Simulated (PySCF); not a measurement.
# C3H7ClSi: the cost of one run

The runs use PySCF 2.14.0, with density-fitted response routines of our own; the level of theory stands in each step. All values are computed, except where a source is named. Atoms count from 0, in the outputs and in this text.

## (1) The molecule as given

12 atoms, charge 0, multiplicity 1; geometry from: GFN2-xTB. The atoms were then displaced at random by about 0.01 Å, so the start is not that level's minimum.

Bonds of the start (Å): C0–Si1 1.91, Si1–Cl2 2.02, Si1–C3 1.86, C3–C4 1.56, C4–Si1 1.88, C0–H5 1.10, C0–H6 1.06, C0–H7 1.09, C3–H8 1.12, C3–H9 1.06, C4–H10 1.06, C4–H11 1.08.

## (2) Relaxing the molecule at PBE0-D3(BJ)/def2-SVP

Job settings and geometry (Å):

```
{"job": {"xc": "PBE0", "basis": "def2-SVP", "d3": "d3bj", "grid": 1, "shake": 0.01, "kind": "geom"}, "charge": 0, "multiplicity": 1}
C      1.934220    -0.101840    -0.014220
Si     0.139550     0.031750     0.636250
Cl     0.048850     0.171460     2.646350
C     -1.208530     0.804260    -0.380520
C     -1.306160    -0.751960    -0.283490
H      2.484470     0.807260     0.256530
H      2.435100    -0.947480     0.384330
H      1.933080    -0.148630    -1.104840
H     -2.053880     1.337970     0.122240
H     -1.059180     1.189650    -1.357450
H     -1.164610    -1.280680    -1.192590
H     -2.143210    -1.140030     0.278370
```

Started as:

```console
OMP_NUM_THREADS=1 python probes_run.py task.json out
```

The driver reads the jobs from task.json and runs them one after another.

Q: Estimate the wall time and peak memory of this first job on 1 thread of Arm Neoverse V2, shared host.

About 42 s, with a peak of 0.5 GiB.
